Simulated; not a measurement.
# Na: a trial structure relaxed

Aim: relax Na from this start, omega type (P6/mmm, No. 191), and see where it ends.

Method: DFT r2SCAN, scalar-relativistic, plane waves, PAW.

### Step 1. The starting structure

Symmetry: P6/mmm, No. 191, hexagonal system. Conventional cell: a = 6.236 Å, b = 6.236 Å, c = 3.823 Å, α = 90.00°, β = 90.00°, γ = 120.00°. Na (site symmetry 6/mmm) is surrounded by 14 Na at 3.82 to 4.08 Å. Around Na (site symmetry -6m2) lie 11 Na at 3.60 to 4.08 Å.

Coordinates:

```xyz
3
Lattice="6.2361 0.0000 0.0000 -3.1181 5.4006 0.0000 0.0000 0.0000 3.8230" Properties=species:S:1:pos:R:3 pbc="T T T"
Na    0.0000    0.0000    0.0000
Na    0.0000    3.6004    1.9115
Na    3.1181    1.8002    1.9115
```

### Step 2. Quick check of gap, pressure and forces

input.yaml

```yaml
crystal:
  lattice:
    - [6.2361128458, 0.0, 0.0]
    - [-3.1180564229, 5.4006321453, 0.0]
    - [0.0, 0.0, 3.8230083098]
  atoms:
    - { symbol: Na, position: [0.0, 0.0, 0.0] }
    - { symbol: Na, position: [0.3333333333, 0.6666666667, 0.5] }
    - { symbol: Na, position: [0.6666666667, 0.3333333333, 0.5] }
basis:
  ecutwfc: 500
kpoints:
  mp_grid: { grid: [3, 3, 6] }
hamiltonian:
  xc: r2scan
scf:
  occupations: { method: gaussian, width: 0.1 }
  lower_state_search: "off"
output:
  forces: true
  stress: true
  eigenvalues: true
```

Standard output (excerpt; [...] marks lines left out):

```text
Warning: RAYON_NUM_THREADS=1 ignored (pool sized by the plan → 1); use --threads N
[...]
Pseudopotentials: kind: paw
Pseudopotential: Na, paw, valence charge 9, recommended cutoff 500 eV (meta_gga), Na.paw
Functional definition: r2SCAN
[...]
Crystal: 3 atoms, lattice volume = 128.755 Å³
Basis set: ecut = 500 eV, 3229 PW (Γ), exchange–correlation on 192×192×120 points (64 copies of the dense FFT grid, shifted against one another)
Bands: 18, of which v1, the nominal top of the filled ones, is band 14 counted from 1 (13 counted from 0)
Symmetry: 24 space group operations
Space group: P6/mmm (ITA 191), of the structure as read, at distance tolerance 5.0e-5 Å
k-points: 12 of 54
[...]
SCF iter   1: F=-4465.777088 eV  HF=-4465.809260 eV  |F-HF|=3.22e-2  |Δ(HF+E_count)|=         —  Δρ=6.73e-3  dr2=2.66e-2  dr2_τ=3.19e-4  ethr=1.77e-3  ⟨swp⟩=3.4  Hψ=923  notcnv=0
[...]
SCF iter   6: F=-4465.790438 eV  HF=-4465.790438 eV  |F-HF|=8.49e-10  |Δ(HF+E_count)|=   2.01e-7  Δρ=1.90e-6  dr2=3.21e-9  dr2_τ=1.25e-10  ethr=3.70e-10  ⟨swp⟩=6.2  Hψ=928  notcnv=0
[...]
SCF converged after 6 iterations
Free energy (F): -4465.790438 eV
[...]
E sigma→0 (E₀):  -4465.784750 eV
Entropy (-TS):   -0.011375 eV (-3.792 meV/atom)
Fermi energy:    1.107464 eV
[...]
--- Forces (eV/Å), atoms counted from 1 ---
  atom   1  Na     0.00000000     0.00000000     0.00000000
  atom   2  Na     0.00000000     0.00000000     0.00000000
  atom   3  Na    -0.00000000    -0.00000000     0.00000000
[...]
--- Stress (GPa, compression-positive) ---
       -0.325578       0.000000       0.000000
        0.000000      -0.325578      -0.000000
        0.000000      -0.000000      -1.605608
  P = ⅓ Tr σ = -0.7523 GPa (-7.523 kbar)
--- Band table (eV; the first three rows and the last of 12) ---
  k-point 0: bands = ["-54.5090", "-54.5075", "-54.4075", "-24.9264", "-24.9264", "-24.9085", "-24.9085", "-24.9075", "-24.9038", "-24.8124", "-24.8124", "-24.8097", "-2.0151", "3.1773", "3.1773", "3.2000", "3.2000", "4.2573"]
[...]
```

Run time: 3.9 s. Hardware: 1 thread of an x86-64 CPU, shared host; peak memory 0.74 GiB.

The probe gives pressure -0.8 GPa, largest force 0.00 eV/Å, gap on this mesh none (metal). The gap decides the next run's mesh: 9×9×12 points.

### Step 3. Relaxing cell and atoms

input.yaml, as its differences from that of step 2:

```diff
@@ -12,3 +12,3 @@
 kpoints:
-  mp_grid: { grid: [3, 3, 6] }
+  mp_grid: { grid: [9, 9, 12] }
 hamiltonian:
@@ -17,3 +17,2 @@
   occupations: { method: gaussian, width: 0.1 }
-  lower_state_search: "off"
 output:
@@ -22 +21,6 @@
   eigenvalues: true
+relax:
+  adjacent_minimum: "off"
+  f_tol: 0.01
+  max_steps: 80
+  cell: { stress_tol: 0.05 }
```

Standard output:

```text
Warning: RAYON_NUM_THREADS=1 ignored (pool sized by the plan → 1); use --threads N
Engine: dft, x86_64-unknown-linux-gnu
[... 3 set-up lines as earlier in the session ...]
  parameter k0 = 0.174
  parameter k1 = 0.065
  parameter a1 = 4.9479
  exchange = r2scan_x(k0 = k0, k1 = k1, a1 = a1)
  correlation = r2scan_c
Crystal: 3 atoms, lattice volume = 128.755 Å³
Basis set: ecut = 500 eV, 3229 PW (Γ), exchange–correlation on 192×192×120 points (64 copies of the dense FFT grid, shifted against one another)
Bands: 18, of which v1, the nominal top of the filled ones, is band 14 counted from 1 (13 counted from 0)
[... 2 set-up lines as earlier in the session ...]
k-points: 84 of 972
Non-local potential: Na, projectors of the file, l = 0: 3, l = 1: 2, l = 2: 1
PAW form: soft (Blöchl's): semilocal exchange-correlation on the pseudo side does not see the compensation charge
PAW frozen core: Na, regenerated for the run's functional (the file was generated under x = pbe(κ = 0.804, μ = 0.2195149727645171), c = pbe(β = 0.06672455060314922))
PAW one-centre angular grid: Na, 302 points (default); XC on 339 of its mesh's 2595 points in the sphere
Initial density: superposition of atomic densities (neutral atoms: chi_scale 0, normalization atom), corrected by the library's trained network
Initial wavefunctions: pseudopotential atomic-orbital guess
Functional: x = r2scan, c = r2scan; τ floored in thin density (d = 2e-4 eV/Å³)
SCF iter   1: F=—  HF=-4465.790804 eV  |F-HF|=—  |Δ(HF+E_count)|=         —  Δρ=6.74e-3  dr2=2.67e-2  dr2_τ=3.19e-4  ethr=1.77e-3  ⟨swp⟩=3.3  Hψ=6072  notcnv=0
preconditioner: auto → Kerker (q_TF=auto, 2.103 Å⁻¹)  [metal: Δε(μ)=0.062 eV  Ē_g=3.980 eV  σ=0.100 eV  W_gap=0.32  n_scr=26 (ndim 8)  ℏωp=5.7 eV  f_vac=0.000  D(μ)=1.64/eV (n_scr^D=6)]
SCF iter   2: F=—  HF=-4465.771025 eV  |F-HF|=—  |Δ(HF+E_count)|=   1.98e-2  Δρ=2.21e-3  dr2=3.57e-3  dr2_τ=9.20e-4  ethr=9.88e-5  ⟨swp⟩=2.0  Hψ=3661  notcnv=0  defer=35
SCF iter   3: F=—  HF=-4465.771632 eV  |F-HF|=—  |Δ(HF+E_count)|=   6.07e-4  Δρ=6.06e-4  dr2=4.05e-4  dr2_τ=5.45e-5  ethr=1.32e-5  ⟨swp⟩=2.0  Hψ=2610  notcnv=0  defer=35
SCF iter   4: F=—  HF=-4465.772080 eV  |F-HF|=—  |Δ(HF+E_count)|=   4.48e-4  Δρ=1.08e-4  dr2=2.80e-5  dr2_τ=9.00e-7  ethr=1.50e-6  ⟨swp⟩=2.1  Hψ=1747  notcnv=0  defer=35
SCF iter   5: F=—  HF=-4465.772079 eV  |F-HF|=—  |Δ(HF+E_count)|=   1.06e-6  Δρ=3.73e-5  dr2=3.16e-6  dr2_τ=6.83e-8  ethr=1.04e-7  ⟨swp⟩=2.4  Hψ=2361  notcnv=0  defer=35
SCF iter   6: F=-4465.772077 eV  HF=-4465.772077 eV  |F-HF|=4.83e-8  |Δ(HF+E_count)|=   1.45e-6  Δρ=6.83e-6  dr2=7.40e-8  dr2_τ=3.11e-9  ethr=3.70e-10  ⟨swp⟩=4.7  Hψ=6865  notcnv=0
SCF 1 converged in 6 iterations: F = -4465.772077 eV  dr2 = 7.40e-8
relax step   1: F+E_penalty+E_count = -4465.77207738 eV  Δ(F+E_penalty+E_count) = +0.000e0 eV  max|allowed force component| = 1.446e-19 eV/Å  Δτ_max = 0.0000 Å  P = -0.743 GPa  Ω = 128.755 Å³  (6 SCF iters, dr2 threshold 1.00e-7 eV, accepted)
Crystal: 3 atoms, lattice volume = 125.980 Å³
Basis set: ecut = 500 eV, 3205 PW (Γ), exchange–correlation on 192×192×120 points (64 copies of the dense FFT grid, shifted against one another)
Initial density: handed on by an earlier stage of this run
Initial wavefunctions: those handed on with the density
iter 1 solved again at ethr=1.42e-7 eV; its pass at ethr=3.10e-3 eV (dr2=3.82e-5 eV) is discarded
SCF iter   1: F=—  HF=-4465.770109 eV  |F-HF|=—  |Δ(HF+E_count)|=         —  Δρ=2.14e-4  dr2=3.67e-5  dr2_τ=2.32e-3  ethr=1.42e-7  ⟨swp⟩=3.3  Hψ=9160  notcnv=0
preconditioner: auto → Kerker (q_TF=auto, 2.111 Å⁻¹)  [metal: Δε(μ)=0.066 eV  Ē_g=3.988 eV  σ=0.100 eV  W_gap=0.34  n_scr=26 (ndim 8)  ℏωp=5.7 eV  f_vac=0.000  D(μ)=1.65/eV (n_scr^D=6)]
SCF iter   2: F=—  HF=-4465.784323 eV  |F-HF|=—  |Δ(HF+E_count)|=   1.42e-2  Δρ=1.71e-4  dr2=1.86e-5  dr2_τ=1.51e-6  ethr=1.36e-7  ⟨swp⟩=2.9  Hψ=3149  notcnv=0
SCF iter   3: F=—  HF=-4465.784326 eV  |F-HF|=—  |Δ(HF+E_count)|=   2.56e-6  Δρ=1.09e-4  dr2=8.83e-6  dr2_τ=9.45e-7  ethr=6.89e-8  ⟨swp⟩=2.0  Hψ=2646  notcnv=0
SCF iter   4: F=—  HF=-4465.784327 eV  |F-HF|=—  |Δ(HF+E_count)|=   1.41e-6  Δρ=3.77e-5  dr2=2.09e-6  dr2_τ=2.18e-7  ethr=3.27e-8  ⟨swp⟩=2.4  Hψ=2580  notcnv=0
SCF iter   5: F=—  HF=-4465.784329 eV  |F-HF|=—  |Δ(HF+E_count)|=   1.74e-6  Δρ=8.85e-5  dr2=5.20e-6  dr2_τ=3.42e-7  ethr=7.73e-9  ⟨swp⟩=2.0  Hψ=2650  notcnv=0  recentre
SCF iter   6: F=—  HF=-4465.784328 eV  |F-HF|=—  |Δ(HF+E_count)|=   7.03e-7  Δρ=2.78e-5  dr2=7.95e-7  dr2_τ=1.99e-8  ethr=7.73e-9  ⟨swp⟩=2.0  Hψ=2647  notcnv=0
SCF iter   7: F=—  HF=-4465.784329 eV  |F-HF|=—  |Δ(HF+E_count)|=   4.33e-7  Δρ=3.34e-5  dr2=8.20e-7  dr2_τ=2.47e-8  ethr=2.94e-9  ⟨swp⟩=1.4  Hψ=1646  notcnv=0
SCF iter   8: F=—  HF=-4465.784329 eV  |F-HF|=—  |Δ(HF+E_count)|=   8.49e-8  Δρ=2.77e-5  dr2=5.40e-7  dr2_τ=2.57e-8  ethr=2.94e-9  ⟨swp⟩=1.0  Hψ=1512  notcnv=0
SCF iter   9: F=-4465.784328 eV  HF=-4465.784329 eV  |F-HF|=1.53e-7  |Δ(HF+E_count)|=   1.08e-7  Δρ=1.73e-5  dr2=2.11e-7  dr2_τ=1.10e-8  ethr=1.11e-9  ⟨swp⟩=2.7  Hψ=5354  notcnv=0
SCF 2 converged in 9 iterations: F = -4465.784328 eV  dr2 = 2.11e-7
relax step   2: F+E_penalty+E_count = -4465.78432838 eV  Δ(F+E_penalty+E_count) = -1.225e-2 eV  max|allowed force component| = 4.819e-20 eV/Å  Δτ_max = 0.0000 Å  P = -0.636 GPa  Ω = 125.980 Å³  energy of the carried Pulay correction = +1.022e-4 eV  (9 SCF iters, dr2 threshold 3.00e-7 eV, accepted)
Crystal: 3 atoms, lattice volume = 111.598 Å³
Basis set: ecut = 500 eV, 2821 PW (Γ), exchange–correlation on 192×192×120 points (64 copies of the dense FFT grid, shifted against one another)
iter 1 solved again at ethr=3.17e-6 eV; its pass at ethr=3.10e-3 eV (dr2=8.57e-4 eV) is discarded
SCF iter   1: F=—  HF=-4465.343354 eV  |F-HF|=—  |Δ(HF+E_count)|=         —  Δρ=8.51e-4  dr2=8.94e-4  dr2_τ=6.78e-2  ethr=3.17e-6  ⟨swp⟩=2.5  Hψ=9418  notcnv=0
preconditioner: auto → Kerker (q_TF=auto, 2.154 Å⁻¹)  [metal: Δε(μ)=0.011 eV  Ē_g=4.271 eV  σ=0.100 eV  W_gap=0.06  n_scr=26 (ndim 8)  ℏωp=6.1 eV  f_vac=0.000  D(μ)=1.59/eV (n_scr^D=6)]
SCF iter   2: F=—  HF=-4465.809990 eV  |F-HF|=—  |Δ(HF+E_count)|=   4.67e-1  Δρ=5.90e-4  dr2=2.32e-4  dr2_τ=9.20e-5  ethr=3.17e-6  ⟨swp⟩=3.0  Hψ=3470  notcnv=0
SCF iter   3: F=—  HF=-4465.810352 eV  |F-HF|=—  |Δ(HF+E_count)|=   3.62e-4  Δρ=3.66e-4  dr2=1.05e-4  dr2_τ=2.13e-5  ethr=8.58e-7  ⟨swp⟩=2.9  Hψ=2666  notcnv=0
SCF iter   4: F=—  HF=-4465.810444 eV  |F-HF|=—  |Δ(HF+E_count)|=   9.20e-5  Δρ=9.48e-5  dr2=1.66e-5  dr2_τ=8.52e-7  ethr=3.88e-7  ⟨swp⟩=2.0  Hψ=2644  notcnv=0
SCF iter   5: F=—  HF=-4465.810450 eV  |F-HF|=—  |Δ(HF+E_count)|=   5.67e-6  Δρ=8.68e-5  dr2=5.83e-6  dr2_τ=1.31e-6  ethr=6.16e-8  ⟨swp⟩=3.0  Hψ=2687  notcnv=0
SCF iter   6: F=—  HF=-4465.810452 eV  |F-HF|=—  |Δ(HF+E_count)|=   2.09e-6  Δρ=4.46e-5  dr2=1.73e-6  dr2_τ=2.58e-7  ethr=2.16e-8  ⟨swp⟩=2.3  Hψ=2483  notcnv=0
SCF iter   7: F=—  HF=-4465.810452 eV  |F-HF|=—  |Δ(HF+E_count)|=   3.54e-7  Δρ=2.05e-5  dr2=3.64e-7  dr2_τ=6.15e-8  ethr=6.40e-9  ⟨swp⟩=2.6  Hψ=2706  notcnv=0
SCF iter   8: F=-4465.810452 eV  HF=-4465.810452 eV  |F-HF|=2.84e-9  |Δ(HF+E_count)|=   5.84e-8  Δρ=1.23e-5  dr2=1.34e-7  dr2_τ=2.24e-8  ethr=1.11e-9  ⟨swp⟩=3.2  Hψ=4217  notcnv=0
SCF 3 converged in 8 iterations: F = -4465.810452 eV  dr2 = 1.34e-7
relax step   3: F+E_penalty+E_count = -4465.81045217 eV  Δ(F+E_penalty+E_count) = -2.612e-2 eV  max|allowed force component| = 6.264e-19 eV/Å  Δτ_max = 0.0000 Å  P = +0.150 GPa  Ω = 111.598 Å³  energy of the carried Pulay correction = +6.697e-4 eV  (8 SCF iters, dr2 threshold 3.00e-7 eV, accepted)
Crystal: 3 atoms, lattice volume = 114.101 Å³
Basis set: ecut = 500 eV, 2869 PW (Γ), exchange–correlation on 192×192×120 points (64 copies of the dense FFT grid, shifted against one another)
iter 1 solved again at ethr=1.28e-7 eV; its pass at ethr=3.10e-3 eV (dr2=3.47e-5 eV) is discarded
SCF iter   1: F=—  HF=-4465.800350 eV  |F-HF|=—  |Δ(HF+E_count)|=         —  Δρ=2.17e-4  dr2=3.41e-5  dr2_τ=2.53e-3  ethr=1.28e-7  ⟨swp⟩=3.0  Hψ=9041  notcnv=0
preconditioner: auto → Kerker (q_TF=auto, 2.146 Å⁻¹)  [metal: Δε(μ)=0.014 eV  Ē_g=4.213 eV  σ=0.100 eV  W_gap=0.08  n_scr=26 (ndim 8)  ℏωp=6.0 eV  f_vac=0.000  D(μ)=1.61/eV (n_scr^D=6)]
SCF iter   2: F=—  HF=-4465.811366 eV  |F-HF|=—  |Δ(HF+E_count)|=   1.10e-2  Δρ=1.86e-4  dr2=1.94e-5  dr2_τ=1.44e-6  ethr=1.26e-7  ⟨swp⟩=2.8  Hψ=3141  notcnv=0
SCF iter   3: F=—  HF=-4465.811366 eV  |F-HF|=—  |Δ(HF+E_count)|=   1.34e-8  Δρ=1.20e-4  dr2=9.51e-6  dr2_τ=9.61e-7  ethr=7.18e-8  ⟨swp⟩=2.0  Hψ=2643  notcnv=0
SCF iter   4: F=—  HF=-4465.811366 eV  |F-HF|=—  |Δ(HF+E_count)|=   6.74e-7  Δρ=8.39e-5  dr2=6.05e-6  dr2_τ=7.04e-7  ethr=3.52e-8  ⟨swp⟩=2.0  Hψ=2268  notcnv=0
SCF iter   5: F=—  HF=-4465.811368 eV  |F-HF|=—  |Δ(HF+E_count)|=   2.72e-6  Δρ=4.55e-5  dr2=2.18e-6  dr2_τ=3.83e-7  ethr=2.24e-8  ⟨swp⟩=3.0  Hψ=2729  notcnv=0
SCF iter   6: F=—  HF=-4465.811375 eV  |F-HF|=—  |Δ(HF+E_count)|=   6.36e-6  Δρ=2.04e-4  dr2=2.14e-5  dr2_τ=6.49e-7  ethr=8.06e-9  ⟨swp⟩=2.0  Hψ=2659  notcnv=0  recentre
SCF iter   7: F=—  HF=-4465.811373 eV  |F-HF|=—  |Δ(HF+E_count)|=   2.11e-6  Δρ=1.64e-4  dr2=1.50e-5  dr2_τ=8.28e-7  ethr=8.06e-9  ⟨swp⟩=2.0  Hψ=2393  notcnv=0
SCF iter   8: F=—  HF=-4465.811373 eV  |F-HF|=—  |Δ(HF+E_count)|=   7.35e-7  Δρ=1.14e-4  dr2=7.21e-6  dr2_τ=4.68e-7  ethr=8.06e-9  ⟨swp⟩=2.0  Hψ=2646  notcnv=0
SCF iter   9: F=—  HF=-4465.811371 eV  |F-HF|=—  |Δ(HF+E_count)|=   2.65e-6  Δρ=5.82e-5  dr2=1.90e-6  dr2_τ=1.01e-7  ethr=8.06e-9  ⟨swp⟩=2.0  Hψ=2625  notcnv=0
SCF iter  10: F=-4465.811370 eV  HF=-4465.811370 eV  |F-HF|=2.56e-8  |Δ(HF+E_count)|=   8.75e-7  Δρ=5.83e-6  dr2=2.17e-8  dr2_τ=1.54e-9  ethr=2.96e-10  ⟨swp⟩=3.0  Hψ=5755  notcnv=0
SCF 4 converged in 10 iterations: F = -4465.811370 eV  dr2 = 2.17e-8
relax step   4: F+E_penalty+E_count = -4465.81136979 eV  Δ(F+E_penalty+E_count) = -9.176e-4 eV  max|allowed force component| = 6.746e-19 eV/Å  Δτ_max = 0.0000 Å  P = -0.021 GPa  Ω = 114.101 Å³  energy of the carried Pulay correction = +5.661e-4 eV  (10 SCF iters, dr2 threshold 8.00e-8 eV, accepted)
Basis set: ecut = 500 eV, 2869 PW (Γ), exchange–correlation on 180×180×108 points (64 copies of the dense FFT grid, shifted against one another)
Initial wavefunctions: pseudopotential atomic-orbital guess (no wavefunctions were taken with the density)
iter 1 solved again at ethr=1.13e-9 eV; its pass at ethr=3.10e-3 eV (dr2=3.04e-7 eV) is discarded
SCF iter   1: F=—  HF=-4465.811063 eV  |F-HF|=—  |Δ(HF+E_count)|=         —  Δρ=4.01e-5  dr2=1.97e-7  dr2_τ=1.17e-6  ethr=1.13e-9  ⟨swp⟩=4.0  Hψ=11074  notcnv=0
preconditioner: auto → Kerker (q_TF=auto, 2.146 Å⁻¹)  [metal: Δε(μ)=0.014 eV  Ē_g=4.213 eV  σ=0.100 eV  W_gap=0.08  n_scr=26 (ndim 8)  ℏωp=6.0 eV  f_vac=0.000  D(μ)=1.60/eV (n_scr^D=6)]
SCF iter   2: F=—  HF=-4465.811063 eV  |F-HF|=—  |Δ(HF+E_count)|=   1.59e-7  Δρ=1.99e-5  dr2=4.27e-8  dr2_τ=2.12e-8  ethr=7.30e-10  ⟨swp⟩=2.0  Hψ=2407  notcnv=0
SCF iter   3: F=—  HF=-4465.811063 eV  |F-HF|=—  |Δ(HF+E_count)|=   2.48e-8  Δρ=3.43e-6  dr2=1.92e-9  dr2_τ=1.21e-9  ethr=1.58e-10  ⟨swp⟩=2.6  Hψ=2747  notcnv=0
SCF iter   4: F=—  HF=-4465.811063 eV  |F-HF|=—  |Δ(HF+E_count)|=   2.01e-9  Δρ=2.50e-7  dr2=1.89e-10  dr2_τ=2.14e-12  ethr=7.13e-12  ⟨swp⟩=2.1  Hψ=2649  notcnv=0
SCF iter   5: F=-4465.811063 eV  HF=-4465.811063 eV  |F-HF|=6.09e-11  |Δ(HF+E_count)|=  2.36e-11  Δρ=1.40e-7  dr2=1.65e-11  dr2_τ=9.51e-13  ethr=1.00e-12  ⟨swp⟩=5.3  Hψ=6275  notcnv=0
SCF 5 converged in 5 iterations: F = -4465.811063 eV  dr2 = 1.65e-11
relax step   5: F+E_penalty+E_count = -4465.81106304 eV  Δ(F+E_penalty+E_count) = +3.068e-4 eV  max|allowed force component| = 6.264e-19 eV/Å  Δτ_max = 0.0000 Å  P = -0.025 GPa  Ω = 114.101 Å³  stress off target by 2.64e-2 GPa  SCF on the basis re-selected at this cell (its energy is not comparable with the rows above)  (5 SCF iters)
basis re-selected at this cell: Δ(F+E_penalty+E_count) = +3.068e-4 eV, ΔP = -0.004 GPa vs the last step (what re-selecting the basis moved, of the pressure what is left beyond the Pulay correction that the steps carried, after the strain that the cell walked since its last selection, with what the two solves' SCF thresholds leave and, on support functions, any second-order correction that the steps lacked; it is no measure of the basis error at this ecutwfc). The dense FFT grid was sized anew with the basis: this SCF ran on 45×45×27 points, the steps before it on 48×48×30, so part of this shift can come from that change (see relax.cell in the input reference). This SCF's stress stands 2.64e-2 GPa from its target on what of the cell is left free (relax.cell.stress_tol is 5.00e-2 GPa) and its largest allowed force component is 6.26e-19 eV/Å (relax.f_tol is 1.00e-2 eV/Å): within both
SCF converged after 5 iterations
Free energy (F): -4465.811063 eV
Harris-Foulkes:  -4465.811063 eV  (|F-HF|=6.09e-11)
Internal energy: -4465.803041 eV  (E = F + TS)
E sigma→0 (E₀):  -4465.807052 eV
Entropy (-TS):   -0.008022 eV (-2.674 meV/atom)
Fermi energy:    1.683772 eV
--- Per-component energies (eV) ---
  E_band       = -760.000137
  E_kinetic    = 360.280388
  E_local      = -4363.697413  (includes V_loc(G=0)·N_el)
  E_nonlocal   = 347.683282
  E_hartree    = 1600.641451
  E_xc         = -107.131335
  E_vxc        = -161.245209  (∫ρ·V_xc dr)
  E_paw        = -803.258839  (= ΣΔE_a)
  E_vpaw       = -158.845212  (= ΣTr[D̂ρ^β])
  E_aug_tail   = -0.000002  (compensation charges beyond the density's cutoff)
  E_vtau       = 14.540959  (kinetic-family band-sum trace: ∫τ·v_τ [+ j·A + Jᵃ·Aᵃ] dr)
  E_ewald      = -1500.241771
  E_core_change = -0.078802  (= ΣΔE_core)
  E_smearing   = -0.008022  (= −TS)
  E_closure    = 0.000000  (closes the sum)
  Σ components = -4465.811063   (vs F -4465.811063, Δ=0.00e0)
--- Forces (eV/Å), atoms counted from 1 ---
  atom   1  Na    -0.00000000     0.00000000     0.00000000
  atom   2  Na     0.00000000    -0.00000000     0.00000000
  atom   3  Na     0.00000000     0.00000000    -0.00000000
  max |Σ_I F_I| component: 2.89e-19 eV/Å
--- Stress (GPa, compression-positive) ---
       -0.024504      -0.000000      -0.000000
        0.000000      -0.024504      -0.000000
       -0.000000      -0.000000      -0.026373
  P = ⅓ Tr σ = -0.0251 GPa (-0.251 kbar)
--- Band table (eV; the first three rows and the last of 84) ---
  k-point 0: bands = ["-53.9354", "-53.9330", "-53.8239", "-24.3603", "-24.3603", "-24.3350", "-24.3350", "-24.3308", "-24.3255", "-24.2311", "-24.2311", "-24.2258", "-1.7914", "3.7120", "3.7120", "3.7240", "3.7240", "4.9803"]
  k-point 1: bands = ["-53.9354", "-53.9329", "-53.8238", "-24.3601", "-24.3601", "-24.3348", "-24.3348", "-24.3326", "-24.3271", "-24.2310", "-24.2310", "-24.2275", "-1.7040", "3.7919", "3.7919", "3.8035", "3.8035", "5.0227"]
  k-point 2: bands = ["-53.9352", "-53.9327", "-53.8237", "-24.3596", "-24.3596", "-24.3373", "-24.3342", "-24.3342", "-24.3315", "-24.2321", "-24.2306", "-24.2306", "-1.4424", "4.0318", "4.0318", "4.0420", "4.0420", "5.0543"]
  k-point 83: bands = ["-53.9333", "-53.9333", "-53.8230", "-24.3610", "-24.3532", "-24.3532", "-24.3448", "-24.3448", "-24.3291", "-24.2505", "-24.2289", "-24.2289", "2.7931", "2.9523", "2.9523", "3.5008", "3.5008", "3.6757"]
--- Relaxed structure (4 steps of the walk, 4 accepted, 1 SCFs on fresh bases) ---
  F+E_penalty+E_count = -4465.81106304 eV   max|allowed force component| = 6.264e-19 eV/Å   (the final SCF, on the basis selected at the relaxed cell)
  cell:  # Å, volume = 114.1015 Å³
    - [6.020970506207845, -7.61114205705046e-33, 1.5856545952188457e-34]
    - [-3.0104852531039223, 5.214313413812844, 5.803898634776284e-35]
    - [9.720752083717254e-35, 9.720752083717254e-35, 3.6343568927413634]
  atoms:
    - { symbol: Na, position: [-4.7361481273279525e-35, -1.3868242383447082e-35, -5.147557589468029e-85] }
    - { symbol: Na, position: [0.3333333333333333, 0.6666666666666666, 0.5] }
    - { symbol: Na, position: [0.6666666666666666, 0.3333333333333333, 0.5] }
```

Run time: 72 s. Hardware: 1 thread of an x86-64 CPU, shared host; peak memory 0.92 GiB.

The steps of the relaxation:

```
step  energy from step 1 (eV/cell)  largest force component (eV/Å)  pressure (GPa)  volume (Å³)
   1                        0.0000                          0.0000           -0.74       128.75
   2                       -0.0123                          0.0000           -0.64       125.98
   3                       -0.0384                          0.0000            0.15       111.60
   4                       -0.0393                          0.0000           -0.02       114.10
   5                       -0.0390                          0.0000           -0.03       114.10
```

Step 1 is the start. Step 5 repeats the geometry before it on a plane-wave basis chosen anew for that cell, so its energy need not be comparable with the rows above.

|  | before | after | change |
| --- | --- | --- | --- |
| a (Å) | 6.236 | 6.021 | -3.4 % |
| b (Å) | 6.236 | 6.021 | -3.4 % |
| c (Å) | 3.823 | 3.634 | -4.9 % |
| volume (Å³/atom) | 42.92 | 38.03 | -11.4 % |
| shortest distance (Å) | 3.600 | 3.476 | -3.4 % |
| space group (0.01 Å) | P6/mmm | P6/mmm | same |

The run keeps the 24 symmetry operations of the start, so it could not have lowered the symmetry.

(Continued in part 2 of 2.)
